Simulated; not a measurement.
# RbBr (rocksalt type): the dielectric function from several functionals

How does RbBr (rocksalt type) absorb light if electrons and holes don't interact? Plan: HSE06 for the gap; optics with PBE on 6×6×6; optics with r2SCAN on 6×6×6; optics with PBE and scissors to the HSE06 gap on 6×6×6; optics with PBE with spin-orbit coupling on 4×4×4.

Method: plane waves, PAW; no local fields, no excitons, in the unnamed code.

1 further run of the same task is left out (it didn't finish). Runs told in other sessions of the task aren't counted.

**1. The system as given**

It takes space group Fm-3m (No. 225, cubic). The conventional cell has a = 6.922 Å, b = 6.922 Å, c = 6.922 Å, α = 90.00°, β = 90.00°, γ = 90.00°. Rb (site symmetry m-3m) is surrounded by 6 Br at 3.46 Å. Around Br (site symmetry m-3m) lie 6 Rb at 3.46 Å.

Coordinates:

```
CELL_PARAMETERS angstrom
0.00000 3.46083 3.46083
3.46083 0.00000 3.46083
3.46083 3.46083 0.00000
ATOMIC_POSITIONS crystal
Rb 0.00000 0.00000 0.00000
Br 0.50000 0.50000 0.50000
```

The cell was relaxed beforehand with r2SCAN; those runs aren't shown.

**2. HSE06 levels at special points**

The input, input.yaml:

```yaml
crystal:
  lattice:
    - [0.0, 3.4608261073, 3.4608261073]
    - [3.4608261073, 0.0, 3.4608261073]
    - [3.4608261073, 3.4608261073, 0.0]
  atoms:
    - { symbol: Rb, position: [0.0, 0.0, 0.0] }
    - { symbol: Br, position: [0.5, 0.5, 0.5] }
kpoints:
  mp_grid: { grid: [4, 4, 4] }
  band_path:
    path:
      - [0.0, 0.0, 0.0]
      - [0.5, 0.0, 0.5]
      - [0.625, 0.25, 0.625]
      - [0.375, 0.375, 0.75]
      - [0.5, 0.5, 0.5]
      - [0.5, 0.25, 0.75]
    npoints: 1
hamiltonian:
  xc: hse06
scf:
  occupations: { method: fixed }
  n_extra_bands: 4
output:
  forces: true
  stress: true
  eigenvalues: true
  write_density: true
  write_potential: true
  elf: true
  volumetric_format: npy
```

The run is started by

```console
> dft run input.yaml --threads 4 --pin off --max-ram 3686MiB --backend cpu --events-out ev --progress --plain --runs-dir out
```

Standard output:

```text
Warning: output.stress: scf.convergence.dr2_threshold = 1e-7 eV (the SCF's general default) is looser than the 2e-10 eV advised for a printed stress (1e-10 eV for each atom of the cell: 2). What an SCF threshold leaves in a stress goes as its square root, and in the free energy as the threshold itself, and one threshold admits the most on a small cell: of the crystals measured, under no hybrid functional and no lock of the moments, on runs that ended without the residual-converged pass, on stresses that held no estimate of that error, the worst erred by over 100 MPa in a component at 1e-7 eV an atom and by under 5 at 1e-10. Set scf.convergence.dr2_threshold to 2e-10 eV or tighter. The threshold is an SCF's pass mark: one that does not reach it within its budget of iterations ends unconverged, or closes short of it on a stop that the run arms, and scf.convergence.dr2_threshold's page says what that costs each kind of run
Warning: output.stress: scf.exx.energy_threshold = 1e-6 eV is looser than the 2e-8 eV advised for a stress under a hybrid functional (1e-8 eV for each atom of the cell: 2). Every SCF of the exchange loop can meet its threshold on dr2 while the loop round them stops early: no threshold on dr2 bounds what that leaves in the stress. Set scf.exx.energy_threshold to 2e-8 eV or tighter. The threshold is the loop's pass mark: a loop that does not reach it within its budget of cycles ends unconverged, and scf.exx.energy_threshold's page has the law
Warning: RAYON_NUM_THREADS=4 ignored (pool sized by the plan → 4); use --threads N
scf.n_extra_bands = 4 over 8 filled bands (N_el = 16.0): the run solves 12 bands
Engine: dft, aarch64-unknown-linux-gnu
Pseudopotentials: kind: paw
Pseudopotential: Rb, paw, valence charge 9, recommended cutoff 420 eV (normal), Rb.paw
Pseudopotential: Br, paw, valence charge 7, recommended cutoff 420 eV (normal), Br.paw
Functional definition: HSE06
  parameter a = 0.25
  parameter omega = 0.11/bohr
  exchange = pbe_x - a*pbe_x_sr(omega) + a*exact_x_sr(omega)
  correlation = pbe_c
davidson cushion auto → on  (no smearing: the cushion is to keep the highest requested band from converging to the state above it; pin scf.eigensolver.cushion to override)
Crystal: 2 atoms, lattice volume = 82.903 Å³
Basis set: ecut = 420 eV, 1639 PW (Γ), exchange–correlation on 72×72×72 points (8 copies of the dense FFT grid, shifted against one another)
Bands: 12, of which v1, the nominal top of the filled ones, is band 8 counted from 1 (7 counted from 0)
Symmetry: 48 space group operations
Space group: Fm-3m (ITA 225), of the structure as read, at distance tolerance 4.4e-5 Å
k-points: 8 of 64
Non-local potential: Rb, projectors of the file, l = 0: 3, l = 1: 2, l = 2: 2
Non-local potential: Br, projectors of the file, l = 0: 2, l = 1: 2, l = 2: 2
PAW form: soft (Blöchl's): semilocal exchange-correlation on the pseudo side does not see the compensation charge
PAW frozen core: Rb, regenerated for the run's functional, and the local potential with it (the file was generated under x = pbe(κ = 0.804, μ = 0.2195149727645171), c = pbe(β = 0.06672455060314922))
PAW frozen core: Br, regenerated for the run's functional, and the local potential with it (the file was generated under x = pbe(κ = 0.804, μ = 0.2195149727645171), c = pbe(β = 0.06672455060314922))
PAW one-centre angular grid: Rb, 110 points (default); XC on 64 Gauss nodes
PAW one-centre angular grid: Br, 110 points (default); XC on 64 Gauss nodes
Initial density: superposition of atomic densities (neutral atoms: chi_scale 0, normalization atom), corrected by the library's trained network
Initial wavefunctions: pseudopotential atomic-orbital guess
Functional: x = pbe(κ = 0.804, μ = 0.2195149727645171), c = pbe(β = 0.06672455060314922), warm-up for x = pbe(κ = 0.804, μ = 0.2195149727645171) + 0.25 (exact − pbe) at short range (hse, ω = 0.20786987370883472 Å⁻¹), c = pbe(β = 0.06672455060314922); HSE06 as pw.x's `hse` composes it (authors' and Libxc's form: `xc: wpbeh`)
SCF iter   1: F=—  HF=-6054.060976 eV  |F-HF|=—  |Δ(HF+E_count)|=         —  Δρ=1.38e-3  dr2=2.24e-3  ethr=1.77e-3  ⟨swp⟩=9.4  Hψ=502  notcnv=0
preconditioner: auto → none  [insulator: Δε(μ)=4.257 eV  Ē_g=13.293 eV  n_scr=14 (ndim 8)  ℏωp=15.3 eV  f_vac=0.087]
iter 2 solved again at ethr=3.19e-7 eV; its pass at ethr=1.40e-5 eV (dr2=5.11e-5 eV) is discarded
SCF iter   2: F=-6054.060502 eV  HF=-6054.060517 eV  |F-HF|=1.53e-5  |Δ(HF+E_count)|=   4.59e-4  Δρ=2.72e-4  dr2=5.18e-5  ethr=3.19e-7  ⟨swp⟩=4.5  Hψ=616  notcnv=0  defer=2
SCF 1 stopped early in 2 iterations: F = -6054.060502 eV  dr2 = 5.18e-5
Initial density: handed on by an earlier stage of this run
Initial wavefunctions: those handed on with the density
Functional: x = pbe(κ = 0.804, μ = 0.2195149727645171) + 0.25 (exact − pbe) at short range (hse, ω = 0.20786987370883472 Å⁻¹), c = pbe(β = 0.06672455060314922); HSE06 as pw.x's `hse` composes it (authors' and Libxc's form: `xc: wpbeh`)
Exchange kernel: α = 0.2500, screened, ω = 0.2079 Å⁻¹, Wigner–Seitz truncation, v(0) = 1043.3253 eV·Å³, q-mesh 4×4×4, nearest image of the exchange supercell L = 19.58 Å, pair-density grid 18×18×18, without the augmentation charges, whose exchange is taken in its separable form by FFT convolution over the k-point mesh (sized by the pseudopotential files, 27×27×27 at the most), smooth part of the exact exchange by density-matrix convolution
Frozen-core exchange: fock
SCF iter   1: F=—  HF=-6058.566976 eV  |F-HF|=—  |Δ(HF+E_count)|=         —  Δρ=2.46e-3  dr2=4.71e-3  ethr=3.24e-6  ⟨swp⟩=7.2  Hψ=514  notcnv=0
preconditioner: auto → none  [insulator: Δε(μ)=5.462 eV  Ē_g=14.921 eV  n_scr=14 (ndim 8)  ℏωp=15.3 eV  f_vac=0.084]
SCF iter   2: F=—  HF=-6058.565530 eV  |F-HF|=—  |Δ(HF+E_count)|=   1.45e-3  Δρ=1.10e-3  dr2=7.30e-4  ethr=3.24e-6  ⟨swp⟩=4.0  Hψ=308  notcnv=0
SCF iter   3: F=—  HF=-6058.567121 eV  |F-HF|=—  |Δ(HF+E_count)|=   1.59e-3  Δρ=3.99e-4  dr2=1.79e-4  ethr=3.24e-6  ⟨swp⟩=3.4  Hψ=271  notcnv=0
SCF iter   4: F=—  HF=-6058.567066 eV  |F-HF|=—  |Δ(HF+E_count)|=   5.51e-5  Δρ=2.85e-5  dr2=2.04e-6  ethr=1.07e-6  ⟨swp⟩=3.0  Hψ=257  notcnv=0
SCF iter   5: F=-6058.567081 eV  HF=-6058.567081 eV  |F-HF|=3.51e-7  |Δ(HF+E_count)|=   1.45e-5  Δρ=2.08e-5  dr2=7.70e-7  ethr=4.47e-9  ⟨swp⟩=4.8  Hψ=365  notcnv=0
SCF 2 stopped early in 5 iterations: F = -6058.567081 eV  dr2 = 7.70e-7
hybrid outer 1: dexx = +2.139e-3 eV, tail = 8.09e-6 eV
Exchange kernel: α = 0.2500, screened, ω = 0.2079 Å⁻¹, Wigner–Seitz truncation, v(0) = 1043.3253 eV·Å³, q-mesh 4×4×4, nearest image of the exchange supercell L = 19.58 Å, pair-density grid 18×18×18, without the augmentation charges, whose exchange is taken in its separable form by FFT convolution over the k-point mesh (sized by the pseudopotential files, 27×27×27 at the most), smooth part of the exact exchange by density-matrix convolution
Frozen-core exchange: fock
SCF iter   1: F=—  HF=-6058.567322 eV  |F-HF|=—  |Δ(HF+E_count)|=         —  Δρ=1.97e-5  dr2=9.81e-8  ethr=2.53e-7  ⟨swp⟩=3.0  Hψ=258  notcnv=0
preconditioner: auto → none  [insulator: Δε(μ)=5.443 eV  Ē_g=14.922 eV  n_scr=14 (ndim 8)  ℏωp=15.3 eV  f_vac=0.092]
SCF iter   2: F=—  HF=-6058.567322 eV  |F-HF|=—  |Δ(HF+E_count)|=   1.68e-9  Δρ=8.14e-6  dr2=1.82e-8  ethr=6.02e-10  ⟨swp⟩=4.0  Hψ=323  notcnv=0  defer=1
SCF iter   3: F=-6058.567322 eV  HF=-6058.567322 eV  |F-HF|=3.80e-9  |Δ(HF+E_count)|=   3.73e-9  Δρ=2.32e-6  dr2=6.51e-9  ethr=1.03e-10  ⟨swp⟩=3.0  Hψ=287  notcnv=0
SCF 3 converged in 3 iterations: F = -6058.567322 eV  dr2 = 6.51e-9
  Residual-converged pass: ⟨swp⟩=3.0  Hψ=247  notcnv=0  max |occ|·‖R‖ = 2.1e-6 eV (tolerance 2.4e-6 eV)  dr2=6.55e-9  dr2_onsite=3.19e-10  max |Δocc| = 0.0e0
hybrid outer 2: dexx = +1.042e-7 eV, tail = 1.63e-8 eV, Δε = 1.16e-3 eV (about 4.81e-5 eV left of the loop's levels)
NSCF: frozen V_eff on 6 k-points
hybrid SCF converged: 2 outer / 8 inner (+2 warm-up), last move |dexx| = 1.04e-7 eV, tail = 1.63e-8 eV
Stability not checked: this state was not tested for a lower state beside it, because the functional holds exact exchange (a hybrid, or Hartree-Fock), whose exchange loop this test does not read (fock_operator; see scf.lower_state_search)
Free energy (F): -6058.567322 eV
Frozen-core exchange: fock
Harris-Foulkes:  -6058.567322 eV  (|F-HF|=3.80e-9)
Internal energy: -6058.567322 eV  (E = F + TS)
E sigma→0 (E₀):  -6058.567322 eV
Fermi energy:    0.164904 eV
--- Per-component energies (eV) ---
  E_band       = -132.993218
  E_kinetic    = 326.958209
  E_local      = -809.764933  (includes V_loc(G=0)·N_el)
  E_nonlocal   = 242.381036
  E_hartree    = 210.418752
  E_xc         = -314.100874
  E_vxc        = -193.617299  (∫ρ·V_xc dr)
  E_exx        = -33.296093  (= α·E_x^exact, valence–valence)
  E_paw        = -4917.620944  (= ΣΔE_a)
  E_vpaw       = -53.194080  (= ΣTr[D̂ρ^β])
  E_aug_tail   = -0.000001  (compensation charges beyond the density's cutoff)
  E_ewald      = -762.810153
  E_core_change = -0.732320  (= ΣΔE_core)
  E_smearing   = -0.000000  (= −TS)
  E_closure    = -0.000001  (closes the sum)
  Σ components = -6058.567322   (vs F -6058.567322, Δ=0.00e0)
--- Forces (eV/Å), atoms counted from 1 ---
  atom   1  Rb    -0.00000000     0.00000000     0.00000000
  atom   2  Br     0.00000000     0.00000000     0.00000000
  max |Σ_I F_I| component: 2.73e-30 eV/Å
--- Stress (GPa, compression-positive) ---
        0.312375       0.000000       0.000000
        0.000000       0.312375      -0.000000
       -0.000000      -0.000000       0.312375
  P = ⅓ Tr σ = 0.3124 GPa (3.124 kbar)
--- Band table (eV; the first three rows and the last of 8) ---
  k-point 0: bands = ["-26.0118", "-12.9895", "-8.9162", "-8.9162", "-8.9162", "0.1649", "0.1649", "0.1649", "5.6081", "8.6876", "8.6876", "8.6876"]
  k-point 1: bands = ["-26.0074", "-13.0068", "-8.9183", "-8.9183", "-8.8893", "-0.3728", "-0.0113", "-0.0113", "6.8597", "8.4914", "9.4212", "9.4212"]
  k-point 2: bands = ["-26.0029", "-13.0239", "-8.9203", "-8.9203", "-8.8625", "-0.8039", "-0.1756", "-0.1756", "8.0419", "9.0266", "10.9731", "10.9731"]
  k-point 7: bands = ["-26.0003", "-12.9574", "-9.0349", "-9.0349", "-8.8944", "-0.3160", "-0.1922", "-0.1922", "8.4027", "8.4027", "9.6182", "10.0504"]
```

Wall time 12 s (4 threads of Arm Neoverse V1, shared host); peak memory 0.79 GiB.

HSE06 puts the least direct gap over the mesh and the named points at 5.443 eV, and the least gap at 5.443 eV.

**3. Optics, PBE**

The input, input.yaml:

```yaml
crystal:
  lattice:
    - [0.0, 3.4608261073, 3.4608261073]
    - [3.4608261073, 0.0, 3.4608261073]
    - [3.4608261073, 3.4608261073, 0.0]
  atoms:
    - { symbol: Rb, position: [0.0, 0.0, 0.0] }
    - { symbol: Br, position: [0.5, 0.5, 0.5] }
kpoints:
  mp_grid: { grid: [6, 6, 6] }
hamiltonian:
  xc: pbe
scf:
  occupations: { method: fixed }
output:
  optics:
    e_range: [0, 19]
    de: 0.05
    sigma: 0.1
    bands: { spectra_wanted_up_to: 19 }
```

The run is started by

```console
> dft run input.yaml --threads 4 --pin off --max-ram 3686MiB --backend cpu --events-out ev --progress --plain --runs-dir out
```

Standard output:

```text
Warning: RAYON_NUM_THREADS=4 ignored (pool sized by the plan → 4); use --threads N
[... 4 set-up lines as earlier in the session ...]
Functional definition: PBE
  parameter kappa = 0.804
  parameter beta = 0.06672455060314922
  exchange = pbe_x(kappa = kappa, mu = beta*pi^2/3)
  correlation = pbe_c(beta = beta)
Crystal: 2 atoms, lattice volume = 82.903 Å³
Basis set: ecut = 420 eV, 1639 PW (Γ)
Bands: 12, of which v1, the nominal top of the filled ones, is band 8 counted from 1 (7 counted from 0)
[... 2 set-up lines as earlier in the session ...]
k-points: 16 of 216
[... 7 set-up lines as earlier in the session ...]
Functional: x = pbe(κ = 0.804, μ = 0.2195149727645171), c = pbe(β = 0.06672455060314922)
SCF iter   1: F=—  HF=-6054.064704 eV  |F-HF|=—  |Δ(HF+E_count)|=         —  Δρ=2.44e-4  dr2=9.59e-5  ethr=1.77e-3  ⟨swp⟩=6.1  Hψ=1109  notcnv=0  defer=28
preconditioner: auto → none  [insulator: Δε(μ)=4.284 eV  Ē_g=13.288 eV  n_scr=14 (ndim 8)  ℏωp=15.3 eV  f_vac=0.087  ε∞_Penn≈2.3]
SCF iter   2: F=—  HF=-6054.064890 eV  |F-HF|=—  |Δ(HF+E_count)|=   1.86e-4  Δρ=7.70e-5  dr2=3.07e-6  ethr=6.00e-7  ⟨swp⟩=3.4  Hψ=600  notcnv=0  defer=30
SCF iter   3: F=—  HF=-6054.064905 eV  |F-HF|=—  |Δ(HF+E_count)|=   1.51e-5  Δρ=3.17e-5  dr2=4.73e-7  ethr=1.92e-8  ⟨swp⟩=2.5  Hψ=324  notcnv=0  defer=30
SCF iter   4: F=—  HF=-6054.064912 eV  |F-HF|=—  |Δ(HF+E_count)|=   6.99e-6  Δρ=3.26e-6  dr2=4.75e-9  ethr=2.96e-9  ⟨swp⟩=2.0  Hψ=305  notcnv=0  defer=27
SCF iter   5: F=—  HF=-6054.064913 eV  |F-HF|=—  |Δ(HF+E_count)|=   7.71e-8  Δρ=5.78e-7  dr2=2.08e-10  ethr=2.97e-11  ⟨swp⟩=2.0  Hψ=320  notcnv=0  defer=27
SCF iter   6: F=-6054.064913 eV  HF=-6054.064913 eV  |F-HF|=4.55e-12  |Δ(HF+E_count)|=   2.03e-9  Δρ=6.35e-8  dr2=2.61e-12  ethr=1.00e-12  ⟨swp⟩=8.0  Hψ=992  notcnv=0
SCF 1 converged in 6 iterations: F = -6054.064913 eV  dr2 = 2.61e-12
NSCF: frozen V_eff on 16 k-points
Optics k sum: 0 of 16 k-points
[...]
NSCF: frozen V_eff on 1 k-points
NSCF: frozen V_eff on 1 k-points
output.optics: what the bands over the 41 summed would add to eps1, eps2 and the energy-loss function is held between a lower and an upper bound (4 Lanczos steps). eps1, eps2 and their loss function (loss_summed_bands) are given on every row as the summed bands alone make them. Along an axis, on a row where the two bounds hold the loss function to about 1 % of the greater of itself and 0.5 % of |1/eps|, its cell (loss_completed) is given, with the completed eps1 and eps2 that it is formed of (a cell that is left empty reads nan in the table and null in the record). The two bounds hold it so along every axis on all 381 rows up to 19.000 eV. The run works to bound the rows up to 19.000 eV and no higher ones: a peak of the loss function over that energy may be left empty with no warning. To have the run work for it, set output.optics.bands.spectra_wanted_up_to to a higher energy. perfect_screening_sum, loss_f_sum_n_eff and, beside carriers, perfect_screening_limit are those of loss_summed_bands: over the bounded function the two sums would run over rows that are not all bounded, and lack what the bands left out lay past the top of the energy grid. Bounded is said of the bands left out alone, which are those that the basis at basis.ecutwfc holds: it says nothing of that cutoff, of the k-point mesh, of what the sum inside its cells errs by (eps2_relative_error), of the factors of all_electron_strengths, nor of how far the SCF is converged. The bands left out are taken at the k-points, and what their mean over the points' cells stands off that by is in neither bound: the run's estimate of it, which the test of a row counts in, is 0.01 % of |eps| at the most among the values given; where the mean stood off by over 0.5 % the points' spread read 0.1 to 3 times that
SCF converged after 6 iterations
Free energy (F): -6054.064913 eV
Harris-Foulkes:  -6054.064913 eV  (|F-HF|=4.55e-12)
Internal energy: -6054.064913 eV  (E = F + TS)
E sigma→0 (E₀):  -6054.064913 eV
Fermi energy:    1.024354 eV
--- Per-component energies (eV) ---
  E_band       = -110.584211
  E_kinetic    = 327.054384
  E_local      = -811.156783  (includes V_loc(G=0)·N_el)
  E_nonlocal   = 243.334754
  E_hartree    = 210.271886
  E_xc         = -396.194504
  E_vxc        = -241.859936  (∫ρ·V_xc dr)
  E_paw        = -4864.564495  (= ΣΔE_a)
  E_vpaw       = -48.500400  (= ΣTr[D̂ρ^β])
  E_aug_tail   = -0.000001  (compensation charges beyond the density's cutoff)
  E_ewald      = -762.810153
  E_smearing   = -0.000000  (= −TS)
  E_closure    = 0.000000  (closes the sum)
  Σ components = -6054.064913   (vs F -6054.064913, Δ=0.00e0)
--- Band table (eV; the first three rows and the last of 16) ---
  k-point 0: bands = ["-23.4541", "-11.1267", "-7.5255", "-7.5255", "-7.5255", "1.0244", "1.0244", "1.0244", "5.3150", "8.2976", "8.2976", "8.2976"]
  k-point 1: bands = ["-23.4521", "-11.1358", "-7.5274", "-7.5274", "-7.5155", "0.7368", "0.9371", "0.9371", "5.9355", "8.1592", "8.6156", "8.6156"]
  k-point 2: bands = ["-23.4481", "-11.1539", "-7.5311", "-7.5311", "-7.4956", "0.2792", "0.7732", "0.7732", "7.1726", "8.2744", "9.5002", "9.5002"]
  k-point 15: bands = ["-23.4438", "-11.0954", "-7.6629", "-7.6140", "-7.5303", "0.6169", "0.6350", "0.7675", "7.3367", "8.7688", "8.9367", "9.8521"]
```

Run time: 4 s. Hardware: 4 threads of Arm Neoverse V1, shared host; peak memory 0.61 GiB.

From the head of optics.tsv:

```
# eps_inf(xx yy zz) = 2.778332 2.778332 2.778332
# eps_inf_bands = all
# eps_inf_summed_bands(xx yy zz) = 2.771155 2.771155 2.771155
# eps_inf_completed(xx yy zz) = 2.778332 2.778332 2.778332
# eps2_relative_error = 0.0014
# eps_inf_relative_error = 0.0043
# f_sum_n_eff(xx yy zz) = 14.875389 14.875389 14.875389 of n_electrons = 16.000000
# n_bands = 41
# n_bands_set_by = photon_energy
# valid_up_to_ev = 28.327015
# least_direct_gap_ev = 4.290606e0 at k(fractional) = 0.000000 0.000000 0.000000, k_point = 0, channel = 0, bands = 7 8 (counted from 0)
```

The dielectric function from optics.tsv (isotropic), one row in 10 (narrow peaks fall between the rows):

```csv
E (eV),ε₂ xx,ε₁ xx
4.05,0.00,3.50
4.55,0.41,3.88
5.05,0.68,3.95
5.55,0.89,4.23
6.05,1.97,4.67
6.55,2.92,4.21
7.05,4.93,3.16
7.55,2.51,1.46
8.05,1.27,2.07
8.55,2.85,3.64
9.05,4.69,2.02
9.55,3.36,-0.04
10.05,1.88,-0.58
10.55,1.07,-0.08
11.05,0.71,0.66
11.55,0.98,0.85
12.05,0.84,1.07
12.55,0.80,0.84
13.05,0.49,1.22
13.55,0.45,2.11
14.05,2.14,2.01
14.55,2.00,0.91
15.05,1.72,0.92
15.55,1.72,0.41
16.05,1.19,0.42
16.55,0.72,1.25
17.05,1.67,1.61
17.55,2.73,0.86
18.05,1.89,-0.10
18.55,1.05,-0.04
```

Tallest peaks of ε₂: 5.2 at 7.10 eV, 3.7 at 8.75 eV, 4.8 at 9.10 eV.

(Part 1 of 3 ends here.)
